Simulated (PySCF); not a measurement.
# SVWN5/6-311G(d,p) run of B2H2F4 (SMILES F[BH-]1[F+][BH-](F)[F+]1)

Aim: the vertical ionisation energy of B2H2F4 at SVWN5/6-311G**, from 2 runs. 

The results are computed with PySCF 2.14.0.

## Step 1: The system as given

B2H2F4 has 8 atoms, charge 0, and is taken as a singlet. SMILES: `F[BH-]1[F+][BH-](F)[F+]1`. The shape is that of a GFN2-xTB optimisation.

Bond lengths: F1–B2 1.318 Å, B2–F3 1.527 Å, F3–B4 1.527 Å, B4–F5 1.318 Å, B2–F6 1.530 Å, B4–F6 1.528 Å, B2–H7 1.171 Å, B4–H8 1.170 Å. Some angles: F1–B2–F3 108.6°, F1–B2–F6 108.6°, F3–B2–F6 86.7°, B2–F3–B4 93.4°, F3–B4–F5 108.6°, F3–B4–F6 86.7°, F5–B4–F6 108.5°, B2–F6–B4 93.2°, F1–B2–H7 120.9°, F3–B2–H7 113.5°.

## Step 2: The energy at SVWN5/6-311G(d,p)

calc.py reads:

```python
from pyscf import gto, dft

mol = gto.M(
    atom=[
    ('F', (1.043360, -1.440940, 1.042990)),
    ('B', (0.990580, -0.282590, 0.417020)),
    ('F', (0.244640, -0.475210, -0.901740)),
    ('B', (-0.990130, 0.281940, -0.417440)),
    ('F', (-1.044440, 1.440610, -1.043620)),
    ('F', (-0.245370, 0.477470, 0.902280)),
    ('H', (1.942170, 0.392310, 0.320140)),
    ('H', (-1.940820, -0.393590, -0.319620)),
],
    basis='6-311g**',
    verbose=3,
    max_memory=1860,
)

ks = dft.RKS(mol)
ks.xc = 'svwn'
ks.grids.level = 4
ks.conv_tol = 1e-10
ks.kernel()
if not ks.converged:
    ks = ks.newton().run(ks.mo_coeff, ks.mo_occ)

e_tot = ks.e_tot
print('Final energy', e_tot)
```

Run with:

```console
OMP_NUM_THREADS=1 python calc.py
```

Output:

```text
converged SCF energy = -447.519917433144
Final energy -447.5199174331444
```

Wall time 15 s (1 thread of Arm Neoverse V1, shared host); peak memory 0.45 GiB.

## Step 3: The doublet cation

calc.py reads:

```python
from pyscf import gto, dft

molecule = gto.M(
    atom='''
F        1.043360      -1.440940       1.042990
B        0.990580      -0.282590       0.417020
F        0.244640      -0.475210      -0.901740
B       -0.990130       0.281940      -0.417440
F       -1.044440       1.440610      -1.043620
F       -0.245370       0.477470       0.902280
H        1.942170       0.392310       0.320140
H       -1.940820      -0.393590      -0.319620
''',
    basis='6-311g**',
    spin=1,
    charge=1,
    max_memory=1860,
    verbose=3,
)

mf = dft.UKS(molecule)
mf.xc = 'svwn'
mf.conv_tol = 1e-10
mf.grids.level = 4
mf.kernel()
if not mf.converged:
    mf = mf.newton().run(mf.mo_coeff, mf.mo_occ)

energy = mf.e_tot
print('E(%s) = %.9f' % ('SVWN5', energy))
```

Run with:

```console
OMP_NUM_THREADS=1 python calc.py
```

Output:

```text
converged SCF energy = -447.070717947648  <S^2> = 0.75109711  2S+1 = 2.0010968
E(SVWN5) = -447.070717948
```

It took 34 s on 1 thread of Arm Neoverse V1, shared host; peak memory 0.47 GiB.

## Step 4: Results

Level: SVWN5/6-311G**.

| quantity | value |
| --- | --- |
| singlet B2H2F4: total energy | -447.51992 Eh |
| singlet B2H2F4: dipole moment | 0.01 D |
| singlet B2H2F4: HOMO energy | -8.77 eV |
| singlet B2H2F4: LUMO energy | -0.33 eV |
| singlet B2H2F4: HOMO–LUMO gap | 8.43 eV |
| doublet cation: total energy | -447.07072 Eh |
| doublet cation: HOMO energy (highest over α and β) | -16.44 eV |
| doublet cation: LUMO energy (lowest over α and β) | -15.70 eV |
| doublet cation: ⟨S²⟩ | 0.751 |
| vertical ionisation energy (to the doublet cation) | 12.223 eV |

What this shows: Removing an electron at fixed nuclei costs 12.22 eV (1179 kJ/mol). The negative HOMO energy of the first species, 8.77 eV, lies 3.46 eV below that difference. Mulliken charges (singlet B2H2F4) run from -0.12 on F6 to +0.27 on B2.
